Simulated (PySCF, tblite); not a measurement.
# SeN₂F₂, a complex of two parts: NMR shifts, interaction energy, infrared bands, spin-spin couplings and core binding energies, part 2 of 4

tblite 0.8.0 and PySCF 2.14.0. Atoms count from 0, parts from 1.

## (5) Coupled-cluster interaction energy: CCSD(T) and MP2

Job settings and geometry (Å):

```
{"job": {"kind": "intercc", "basis": "aug-cc-pVDZ", "basis_mid": "aug-cc-pVTZ", "basis_large": "aug-cc-pVQZ"}, "charge": 0, "multiplicity": 1, "parts": [{"atoms": "0-2", "charge": 0, "multiplicity": 1}, {"atoms": "3-4", "charge": 0, "multiplicity": 1}]}
F     -1.301647    -0.009283    -0.193985
Se     0.122145     0.827365     0.398204
F      1.217165    -0.537393     0.274142
N     -0.050158    -0.783742    -3.235679
N      0.782614    -0.086363    -3.075024
```

Method: CCSD(T)/aug-cc-pVDZ and MP2/aug-cc-pVTZ, aug-cc-pVQZ counterpoise interaction energy, frozen core, gas phase.

Output:

```text
part 1, own basis, geometry of the cluster
final grid: 36288 points
cycle   1  E = -2598.7173244568  dE = -8.350e-01  |g| = 6.319e-01  |ddm| = 2.703e+00
cycle   2  E = -2598.7669504881  dE = -4.963e-02  |g| = 4.550e-01  |ddm| = 1.033e+00
cycle   3  E = -2598.7953741264  dE = -2.842e-02  |g| = 4.902e-02  |ddm| = 3.848e-01
cycle   4  E = -2598.7960336518  dE = -6.595e-04  |g| = 1.473e-02  |ddm| = 7.662e-02
cycle   5  E = -2598.7961225621  dE = -8.891e-05  |g| = 4.265e-03  |ddm| = 2.881e-02
cycle   6  E = -2598.7961329335  dE = -1.037e-05  |g| = 1.616e-03  |ddm| = 9.697e-03
cycle   7  E = -2598.7961350318  dE = -2.098e-06  |g| = 4.626e-04  |ddm| = 4.989e-03
cycle   8  E = -2598.7961351876  dE = -1.559e-07  |g| = 7.959e-05  |ddm| = 1.526e-03
cycle   9  E = -2598.7961351922  dE = -4.563e-09  |g| = 1.936e-05  |ddm| = 2.699e-04
cycle  10  E = -2598.7961351924  dE = -2.024e-10  |g| = 7.232e-06  |ddm| = 4.881e-05
converged SCF energy = -2598.7961351924

part 2, own basis, geometry of the cluster
final grid: 21984 points
cycle   1  E = -108.9631965164  dE =  4.867e-02  |g| = 2.978e-01  |ddm| = 2.617e+00
cycle   2  E = -108.9829439448  dE = -1.975e-02  |g| = 9.276e-02  |ddm| = 5.377e-01
cycle   3  E = -108.9844670101  dE = -1.523e-03  |g| = 1.604e-02  |ddm| = 1.282e-01
cycle   4  E = -108.9845666860  dE = -9.968e-05  |g| = 1.966e-03  |ddm| = 3.916e-02
cycle   5  E = -108.9845678049  dE = -1.119e-06  |g| = 1.982e-04  |ddm| = 4.750e-03
cycle   6  E = -108.9845678253  dE = -2.035e-08  |g| = 4.515e-05  |ddm| = 5.065e-04
cycle   7  E = -108.9845678264  dE = -1.143e-09  |g| = 4.654e-06  |ddm| = 1.508e-04
cycle   8  E = -108.9845678264  dE = -8.356e-12  |g| = 3.221e-07  |ddm| = 1.930e-05
converged SCF energy = -108.9845678264

part 1, own basis, relaxed alone
final grid: 36288 points
cycle   1  E = -2598.7175207713  dE = -8.339e-01  |g| = 6.314e-01  |ddm| = 2.703e+00
cycle   2  E = -2598.7670899504  dE = -4.957e-02  |g| = 4.542e-01  |ddm| = 1.032e+00
cycle   3  E = -2598.7954070641  dE = -2.832e-02  |g| = 4.903e-02  |ddm| = 3.842e-01
cycle   4  E = -2598.7960656951  dE = -6.586e-04  |g| = 1.471e-02  |ddm| = 7.660e-02
cycle   5  E = -2598.7961543931  dE = -8.870e-05  |g| = 4.259e-03  |ddm| = 2.879e-02
cycle   6  E = -2598.7961647356  dE = -1.034e-05  |g| = 1.615e-03  |ddm| = 9.683e-03
cycle   7  E = -2598.7961668313  dE = -2.096e-06  |g| = 4.623e-04  |ddm| = 4.987e-03
cycle   8  E = -2598.7961669869  dE = -1.556e-07  |g| = 8.014e-05  |ddm| = 1.525e-03
cycle   9  E = -2598.7961669914  dE = -4.551e-09  |g| = 2.188e-05  |ddm| = 2.693e-04
cycle  10  E = -2598.7961669916  dE = -2.083e-10  |g| = 9.790e-06  |ddm| = 4.903e-05
converged SCF energy = -2598.7961669916

part 2, own basis, relaxed alone
final grid: 21984 points
cycle   1  E = -108.9633416201  dE =  5.041e-02  |g| = 2.975e-01  |ddm| = 2.619e+00
cycle   2  E = -108.9830534070  dE = -1.971e-02  |g| = 9.268e-02  |ddm| = 5.373e-01
cycle   3  E = -108.9845732317  dE = -1.520e-03  |g| = 1.603e-02  |ddm| = 1.281e-01
cycle   4  E = -108.9846726784  dE = -9.945e-05  |g| = 1.963e-03  |ddm| = 3.913e-02
cycle   5  E = -108.9846737953  dE = -1.117e-06  |g| = 1.982e-04  |ddm| = 4.745e-03
cycle   6  E = -108.9846738157  dE = -2.035e-08  |g| = 4.513e-05  |ddm| = 5.068e-04
cycle   7  E = -108.9846738168  dE = -1.143e-09  |g| = 4.649e-06  |ddm| = 1.509e-04
cycle   8  E = -108.9846738168  dE = -7.930e-12  |g| = 3.215e-07  |ddm| = 1.930e-05
converged SCF energy = -108.9846738168

cluster
final grid: 6744 points
cycle   1  E = -2707.7798546725  dE = -3.663e-04  |g| = 6.081e-03  |ddm| = 2.131e-01
cycle   2  E = -2707.7798664566  dE = -1.178e-05  |g| = 3.918e-03  |ddm| = 2.569e-02
cycle   3  E = -2707.7798695504  dE = -3.094e-06  |g| = 1.250e-03  |ddm| = 5.307e-03
cycle   4  E = -2707.7798700395  dE = -4.891e-07  |g| = 1.942e-04  |ddm| = 2.812e-03
cycle   5  E = -2707.7798700749  dE = -3.542e-08  |g| = 9.483e-05  |ddm| = 6.766e-04
cycle   6  E = -2707.7798700843  dE = -9.436e-09  |g| = 4.865e-05  |ddm| = 3.184e-04
cycle   7  E = -2707.7798700868  dE = -2.511e-09  |g| = 2.506e-05  |ddm| = 1.595e-04
cycle   8  E = -2707.7798700876  dE = -7.035e-10  |g| = 8.292e-06  |ddm| = 1.052e-04
converged SCF energy = -2707.7798700876

part 1 in the basis of the cluster
final grid: 6744 points
cycle   1  E = -2598.7962709942  dE = -1.352e-04  |g| = 2.275e-03  |ddm| = 1.769e-01
cycle   2  E = -2598.7962730664  dE = -2.072e-06  |g| = 3.257e-04  |ddm| = 1.899e-02
cycle   3  E = -2598.7962731222  dE = -5.579e-08  |g| = 3.558e-05  |ddm| = 2.947e-03
cycle   4  E = -2598.7962731227  dE = -5.166e-10  |g| = 1.641e-05  |ddm| = 2.046e-04
converged SCF energy = -2598.7962731227

part 2 in the basis of the cluster
final grid: 6744 points
cycle   1  E = -108.9846361596  dE = -6.817e-05  |g| = 1.582e-03  |ddm| = 1.085e-01
cycle   2  E = -108.9846370158  dE = -8.562e-07  |g| = 1.998e-04  |ddm| = 1.129e-02
cycle   3  E = -108.9846370335  dE = -1.763e-08  |g| = 1.622e-05  |ddm| = 1.573e-03
cycle   4  E = -108.9846370336  dE = -1.256e-10  |g| = 7.455e-06  |ddm| = 7.267e-05
converged SCF energy = -108.9846370336

Interaction energy (kcal/mol)
  counterpoise       -0.717
  uncorrected        -1.278
  dispersion part     0.000
  deformation        -0.014
  binding            -0.731

Decomposition of the uncorrected value (kcal/mol)
  electrostatic      -0.326
  Pauli               1.088
  orbital            -0.240
  dispersion          0.000
  correlation        -1.801

Charge of each part in the cluster: -0.000 0.000
part 1, own basis, geometry of the cluster
final grid: 36288 points
cycle   1  E = -2598.7345252361  dE = -8.444e-01  |g| = 6.549e-01  |ddm| = 6.601e+00
cycle   2  E = -2598.7849524555  dE = -5.043e-02  |g| = 4.788e-01  |ddm| = 1.652e+00
cycle   3  E = -2598.8148053032  dE = -2.985e-02  |g| = 4.904e-02  |ddm| = 7.179e-01
cycle   4  E = -2598.8154764322  dE = -6.711e-04  |g| = 1.541e-02  |ddm| = 9.227e-02
cycle   5  E = -2598.8155654073  dE = -8.898e-05  |g| = 4.879e-03  |ddm| = 4.868e-02
cycle   6  E = -2598.8155759992  dE = -1.059e-05  |g| = 1.780e-03  |ddm| = 1.173e-02
cycle   7  E = -2598.8155783200  dE = -2.321e-06  |g| = 5.578e-04  |ddm| = 5.661e-03
cycle   8  E = -2598.8155785465  dE = -2.265e-07  |g| = 1.074e-04  |ddm| = 2.112e-03
cycle   9  E = -2598.8155785547  dE = -8.220e-09  |g| = 2.378e-05  |ddm| = 4.406e-04
cycle  10  E = -2598.8155785551  dE = -3.374e-10  |g| = 6.677e-06  |ddm| = 7.675e-05
converged SCF energy = -2598.8155785551

part 2, own basis, geometry of the cluster
final grid: 21984 points
cycle   1  E = -108.9702827140  dE =  4.613e-02  |g| = 2.977e-01  |ddm| = 2.677e+00
cycle   2  E = -108.9897720218  dE = -1.949e-02  |g| = 9.401e-02  |ddm| = 5.118e-01
cycle   3  E = -108.9913004152  dE = -1.528e-03  |g| = 1.633e-02  |ddm| = 1.197e-01
cycle   4  E = -108.9914015792  dE = -1.012e-04  |g| = 2.132e-03  |ddm| = 3.745e-02
cycle   5  E = -108.9914028672  dE = -1.288e-06  |g| = 2.049e-04  |ddm| = 4.652e-03
cycle   6  E = -108.9914028887  dE = -2.147e-08  |g| = 4.661e-05  |ddm| = 4.811e-04
cycle   7  E = -108.9914028899  dE = -1.169e-09  |g| = 4.982e-06  |ddm| = 1.261e-04
cycle   8  E = -108.9914028899  dE = -1.043e-11  |g| = 3.943e-07  |ddm| = 1.230e-05
converged SCF energy = -108.9914028899

part 1, own basis, relaxed alone
final grid: 36288 points
cycle   1  E = -2598.7347264485  dE = -8.432e-01  |g| = 6.544e-01  |ddm| = 6.602e+00
cycle   2  E = -2598.7850984125  dE = -5.037e-02  |g| = 4.781e-01  |ddm| = 1.651e+00
cycle   3  E = -2598.8148430195  dE = -2.974e-02  |g| = 4.904e-02  |ddm| = 7.172e-01
cycle   4  E = -2598.8155132110  dE = -6.702e-04  |g| = 1.539e-02  |ddm| = 9.218e-02
cycle   5  E = -2598.8156019835  dE = -8.877e-05  |g| = 4.873e-03  |ddm| = 4.865e-02
cycle   6  E = -2598.8156125469  dE = -1.056e-05  |g| = 1.779e-03  |ddm| = 1.171e-02
cycle   7  E = -2598.8156148645  dE = -2.318e-06  |g| = 5.573e-04  |ddm| = 5.661e-03
cycle   8  E = -2598.8156150906  dE = -2.262e-07  |g| = 1.074e-04  |ddm| = 2.110e-03
cycle   9  E = -2598.8156150988  dE = -8.193e-09  |g| = 2.448e-05  |ddm| = 4.398e-04
cycle  10  E = -2598.8156150991  dE = -3.283e-10  |g| = 8.432e-06  |ddm| = 7.642e-05
converged SCF energy = -2598.8156150991

part 2, own basis, relaxed alone
final grid: 21984 points
cycle   1  E = -108.9704324039  dE =  4.787e-02  |g| = 2.974e-01  |ddm| = 2.678e+00
cycle   2  E = -108.9898859415  dE = -1.945e-02  |g| = 9.392e-02  |ddm| = 5.114e-01
cycle   3  E = -108.9914110232  dE = -1.525e-03  |g| = 1.632e-02  |ddm| = 1.196e-01
cycle   4  E = -108.9915119531  dE = -1.009e-04  |g| = 2.129e-03  |ddm| = 3.742e-02
cycle   5  E = -108.9915132388  dE = -1.286e-06  |g| = 2.049e-04  |ddm| = 4.648e-03
cycle   6  E = -108.9915132602  dE = -2.147e-08  |g| = 4.659e-05  |ddm| = 4.812e-04
cycle   7  E = -108.9915132614  dE = -1.167e-09  |g| = 4.977e-06  |ddm| = 1.260e-04
cycle   8  E = -108.9915132614  dE = -1.017e-11  |g| = 3.937e-07  |ddm| = 1.229e-05
converged SCF energy = -108.9915132614

cluster
final grid: 6744 points
cycle   1  E = -2707.8059975406  dE = -2.539e-04  |g| = 5.745e-03  |ddm| = 1.832e-01
cycle   2  E = -2707.8060081137  dE = -1.057e-05  |g| = 3.912e-03  |ddm| = 2.217e-02
cycle   3  E = -2707.8060112358  dE = -3.122e-06  |g| = 1.119e-03  |ddm| = 4.966e-03
cycle   4  E = -2707.8060116894  dE = -4.536e-07  |g| = 1.896e-04  |ddm| = 2.596e-03
cycle   5  E = -2707.8060117213  dE = -3.187e-08  |g| = 9.732e-05  |ddm| = 6.048e-04
cycle   6  E = -2707.8060117313  dE = -1.003e-08  |g| = 4.803e-05  |ddm| = 3.638e-04
cycle   7  E = -2707.8060117337  dE = -2.384e-09  |g| = 2.495e-05  |ddm| = 1.709e-04
cycle   8  E = -2707.8060117344  dE = -7.167e-10  |g| = 8.430e-06  |ddm| = 1.142e-04
converged SCF energy = -2707.8060117344

part 1 in the basis of the cluster
final grid: 6744 points
cycle   1  E = -2598.8156288093  dE = -4.969e-05  |g| = 1.256e-03  |ddm| = 1.609e-01
cycle   2  E = -2598.8156293576  dE = -5.483e-07  |g| = 1.502e-04  |ddm| = 1.596e-02
cycle   3  E = -2598.8156293681  dE = -1.045e-08  |g| = 1.322e-05  |ddm| = 2.152e-03
cycle   4  E = -2598.8156293681  dE = -8.686e-11  |g| = 5.386e-06  |ddm| = 1.167e-04
converged SCF energy = -2598.8156293681

part 2 in the basis of the cluster
final grid: 6744 points
cycle   1  E = -108.9914274442  dE = -2.438e-05  |g| = 9.945e-04  |ddm| = 7.497e-02
cycle   2  E = -108.9914278017  dE = -3.575e-07  |g| = 1.340e-04  |ddm| = 8.794e-03
cycle   3  E = -108.9914278097  dE = -7.953e-09  |g| = 9.580e-06  |ddm| = 1.344e-03
cycle   4  E = -108.9914278097  dE = -5.275e-11  |g| = 1.780e-06  |ddm| = 5.008e-05
converged SCF energy = -108.9914278097

Interaction energy (kcal/mol)
  counterpoise       -0.785
  uncorrected        -1.167
  dispersion part     0.000
  deformation        -0.004
  binding            -0.789

Decomposition of the uncorrected value (kcal/mol)
  electrostatic      -0.345
  Pauli               1.122
  orbital            -0.168
  dispersion          0.000
  correlation        -1.776

Charge of each part in the cluster: -0.000 0.000
part 1 in the basis of the cluster: E(HF) = -2598.665942597  E2 = -0.560938124  E(CCSD corr) = -0.570235044  (T) = -0.017462768
part 2 in the basis of the cluster: E(HF) = -108.960746273  E2 = -0.317556648  E(CCSD corr) = -0.320124772  (T) = -0.013458599
cluster: E(HF) = -2707.625680915  E2 = -0.880330071  E(CCSD corr) = -0.891767938  (T) = -0.031170881

Counterpoise interaction energy (kcal/mol)
  hf_small                   0.632
  mp2_small                 -0.519
  ccsd_small                -0.251
  ccsdt_small               -0.408
  hf_large                   0.656
  mp2_large                 -0.785
  hf_middle                  0.653
  mp2_middle                -0.717
  scs_mp2_large             -0.460
  mp2_limit                 -0.837
  ccsdt_less_mp2             0.112
  ccsdt_limit_estimate      -0.726
  bsse_mp2_large             0.382
```

Wall time 4.4 min (1 thread of AMD EPYC 9R45, shared host); peak memory 2.4 GiB.

Contacts at this geometry (a selection, picked against the atoms' radii; other short pairs can be missing):

```
   atoms  distance (Å)  kind (by distance and angle)  angle (°)
Se1···N4          3.65     at van der Waals distance          –
```

Differences are taken before rounding.

```
                 method  interaction energy (kcal/mol)  from CCSD(T), limit estimate (kcal/mol)
         HF/aug-cc-pVDZ                           0.63                                    +1.36
        MP2/aug-cc-pVDZ                          -0.52                                    +0.21
       CCSD/aug-cc-pVDZ                          -0.25                                    +0.47
    CCSD(T)/aug-cc-pVDZ                          -0.41                                    +0.32
         HF/aug-cc-pVQZ                           0.66                                    +1.38
        MP2/aug-cc-pVQZ                          -0.79                                    -0.06
    SCS-MP2/aug-cc-pVQZ                          -0.46                                    +0.27
      MP2, extrapolated                          -0.84                                    -0.11
CCSD(T), limit estimate                          -0.73                                        0
```

## (6) Interaction energy: wB97M-D3(BJ)/def2-TZVPD

Job settings and geometry (Å):

```
{"job": {"kind": "inter", "xc": "wB97M-D3(BJ)", "basis": "def2-TZVPD", "pairs": false}, "charge": 0, "multiplicity": 1, "parts": [{"atoms": "0-2", "charge": 0, "multiplicity": 1}, {"atoms": "3-4", "charge": 0, "multiplicity": 1}]}
F     -1.301647    -0.009283    -0.193985
Se     0.122145     0.827365     0.398204
F      1.217165    -0.537393     0.274142
N     -0.050158    -0.783742    -3.235679
N      0.782614    -0.086363    -3.075024
```

Method: wB97M-D3(BJ)/def2-TZVPD interaction energy, counterpoise and uncorrected, gas phase.

Output:

```text
part 1, own basis, geometry of the cluster
coarse grid: 17936 points
cycle   1  E = -2601.2437487767  dE = -7.266e-01  |g| = 7.557e-01  |ddm| = 1.591e+00
cycle   2  E = -2601.2056797515  dE =  3.807e-02  |g| = 9.784e-01  |ddm| = 8.213e-01
cycle   3  E = -2601.3352849567  dE = -1.296e-01  |g| = 7.011e-02  |ddm| = 4.119e-01
cycle   4  E = -2601.3359375381  dE = -6.526e-04  |g| = 1.932e-02  |ddm| = 4.617e-02
cycle   5  E = -2601.3360023299  dE = -6.479e-05  |g| = 4.708e-03  |ddm| = 1.281e-02
cycle   6  E = -2601.3360082758  dE = -5.946e-06  |g| = 7.778e-04  |ddm| = 4.473e-03
final grid: 36288 points
cycle   7  E = -2601.3359956194  dE = -7.054e-07  |g| = 4.349e-04  |ddm| = 1.793e-03
cycle   8  E = -2601.3359956925  dE = -7.306e-08  |g| = 3.962e-04  |ddm| = 5.491e-04
cycle   9  E = -2601.3359957181  dE = -2.562e-08  |g| = 1.056e-04  |ddm| = 2.119e-04
cycle  10  E = -2601.3359957254  dE = -7.250e-09  |g| = 3.401e-05  |ddm| = 1.688e-04
cycle  11  E = -2601.3359957259  dE = -5.239e-10  |g| = 5.904e-06  |ddm| = 5.008e-05
converged SCF energy = -2601.3359957259

part 2, own basis, geometry of the cluster
coarse grid: 10240 points
cycle   1  E = -109.6045141500  dE =  4.312e-02  |g| = 1.686e-01  |ddm| = 1.300e+00
cycle   2  E = -109.6103486668  dE = -5.835e-03  |g| = 7.410e-02  |ddm| = 1.527e-01
cycle   3  E = -109.6112550877  dE = -9.064e-04  |g| = 6.546e-03  |ddm| = 4.584e-02
cycle   4  E = -109.6112692720  dE = -1.418e-05  |g| = 1.070e-03  |ddm| = 1.767e-02
cycle   5  E = -109.6112697529  dE = -4.809e-07  |g| = 2.349e-04  |ddm| = 1.189e-03
final grid: 21984 points
cycle   6  E = -109.6112705401  dE = -3.458e-08  |g| = 7.929e-05  |ddm| = 6.095e-04
cycle   7  E = -109.6112705428  dE = -2.781e-09  |g| = 3.026e-05  |ddm| = 1.414e-04
cycle   8  E = -109.6112705431  dE = -2.790e-10  |g| = 8.386e-06  |ddm| = 5.202e-05
converged SCF energy = -109.6112705431

part 1, own basis, relaxed alone
coarse grid: 17936 points
cycle   1  E = -2601.2440624932  dE = -7.258e-01  |g| = 7.552e-01  |ddm| = 1.592e+00
cycle   2  E = -2601.2062967801  dE =  3.777e-02  |g| = 9.768e-01  |ddm| = 8.200e-01
cycle   3  E = -2601.3354118352  dE = -1.291e-01  |g| = 7.012e-02  |ddm| = 4.112e-01
cycle   4  E = -2601.3360648696  dE = -6.530e-04  |g| = 1.929e-02  |ddm| = 4.615e-02
cycle   5  E = -2601.3361294612  dE = -6.459e-05  |g| = 4.710e-03  |ddm| = 1.280e-02
cycle   6  E = -2601.3361353917  dE = -5.930e-06  |g| = 7.771e-04  |ddm| = 4.466e-03
final grid: 36288 points
cycle   7  E = -2601.3360157955  dE = -7.198e-07  |g| = 4.312e-04  |ddm| = 1.885e-03
cycle   8  E = -2601.3360158664  dE = -7.088e-08  |g| = 3.958e-04  |ddm| = 5.461e-04
cycle   9  E = -2601.3360158918  dE = -2.544e-08  |g| = 1.054e-04  |ddm| = 2.096e-04
cycle  10  E = -2601.3360158990  dE = -7.146e-09  |g| = 3.609e-05  |ddm| = 1.678e-04
cycle  11  E = -2601.3360158995  dE = -5.070e-10  |g| = 9.199e-06  |ddm| = 4.864e-05
converged SCF energy = -2601.3360158995

part 2, own basis, relaxed alone
coarse grid: 10240 points
cycle   1  E = -109.6045707081  dE =  4.456e-02  |g| = 1.682e-01  |ddm| = 1.300e+00
cycle   2  E = -109.6103817415  dE = -5.811e-03  |g| = 7.387e-02  |ddm| = 1.523e-01
cycle   3  E = -109.6112822423  dE = -9.005e-04  |g| = 6.548e-03  |ddm| = 4.575e-02
cycle   4  E = -109.6112964262  dE = -1.418e-05  |g| = 1.069e-03  |ddm| = 1.769e-02
cycle   5  E = -109.6112969065  dE = -4.803e-07  |g| = 2.349e-04  |ddm| = 1.190e-03
final grid: 21984 points
cycle   6  E = -109.6112967940  dE = -3.459e-08  |g| = 7.947e-05  |ddm| = 5.721e-04
cycle   7  E = -109.6112967968  dE = -2.790e-09  |g| = 3.043e-05  |ddm| = 1.397e-04
cycle   8  E = -109.6112967971  dE = -2.817e-10  |g| = 8.390e-06  |ddm| = 5.194e-05
converged SCF energy = -109.6112967971

cluster
final grid: 58272 points
cycle   1  E = -2710.9471042237  dE = -3.535e-04  |g| = 6.970e-03  |ddm| = 2.256e-01
cycle   2  E = -2710.9471181575  dE = -1.393e-05  |g| = 7.599e-03  |ddm| = 2.401e-02
cycle   3  E = -2710.9471285160  dE = -1.036e-05  |g| = 1.968e-03  |ddm| = 4.249e-03
cycle   4  E = -2710.9471298452  dE = -1.329e-06  |g| = 4.081e-04  |ddm| = 3.118e-03
cycle   5  E = -2710.9471299092  dE = -6.401e-08  |g| = 1.172e-04  |ddm| = 7.341e-04
cycle   6  E = -2710.9471299127  dE = -3.463e-09  |g| = 6.054e-05  |ddm| = 1.592e-04
cycle   7  E = -2710.9471299138  dE = -1.095e-09  |g| = 1.887e-05  |ddm| = 8.678e-05
cycle   8  E = -2710.9471299140  dE = -2.156e-10  |g| = 6.970e-06  |ddm| = 3.423e-05
converged SCF energy = -2710.9471299140

part 1 in the basis of the cluster
final grid: 58272 points
cycle   1  E = -2601.3360738241  dE = -7.903e-05  |g| = 1.272e-03  |ddm| = 1.905e-01
cycle   2  E = -2601.3360745629  dE = -7.389e-07  |g| = 2.051e-04  |ddm| = 1.673e-02
cycle   3  E = -2601.3360745831  dE = -2.016e-08  |g| = 9.999e-05  |ddm| = 2.052e-03
cycle   4  E = -2601.3360745839  dE = -8.267e-10  |g| = 1.315e-05  |ddm| = 1.088e-04
converged SCF energy = -2601.3360745839

part 2 in the basis of the cluster
final grid: 58272 points
cycle   1  E = -109.6113346224  dE = -6.379e-05  |g| = 1.697e-03  |ddm| = 6.615e-02
cycle   2  E = -109.6113368885  dE = -2.266e-06  |g| = 3.500e-04  |ddm| = 9.364e-03
cycle   3  E = -109.6113369981  dE = -1.096e-07  |g| = 5.484e-05  |ddm| = 2.115e-03
cycle   4  E = -109.6113369988  dE = -7.591e-10  |g| = 1.139e-05  |ddm| = 1.490e-04
converged SCF energy = -109.6113369988

Interaction energy (kcal/mol)
  counterpoise       -0.616
  uncorrected        -0.708
  dispersion part    -0.793
  deformation         0.029
  binding            -0.588

Decomposition of the uncorrected value (kcal/mol)
  electrostatic      -0.434
  Pauli               0.757
  orbital            -0.238
  dispersion         -0.793

Charge of each part in the cluster: 0.000 -0.000
```

Run time: 21 s. Hardware: 1 thread of AMD EPYC 9R45, shared host; peak memory 0.73 GiB.

Contacts at this geometry (a selection, picked against the atoms' radii; other short pairs can be missing):

```
   atoms  distance (Å)  kind (by distance and angle)  angle (°)
Se1···N4          3.65     at van der Waals distance          –
```

The decomposition goes in steps from the parts' own densities: electrostatics between them unchanged, then the rise on making their orbitals orthogonal (called Pauli here; it holds the exchange-correlation between the parts too, so it can be small or negative at long range), then orbital relaxation, then the dispersion term. Charges of the parts share the cluster's density out in proportion to the parts' own densities.

The SCF energies in the log hold no dispersion term; the tabulated energies do.

The parts:

```
part  SMILES  deformation (kcal/mol)  HOMO alone (eV)  charge in the cluster (e)
   1  F[Se]F                    0.01            -9.69                      0.000
   2     N#N                    0.02           -14.89                      0.000
```

[end of part 2 of 4]
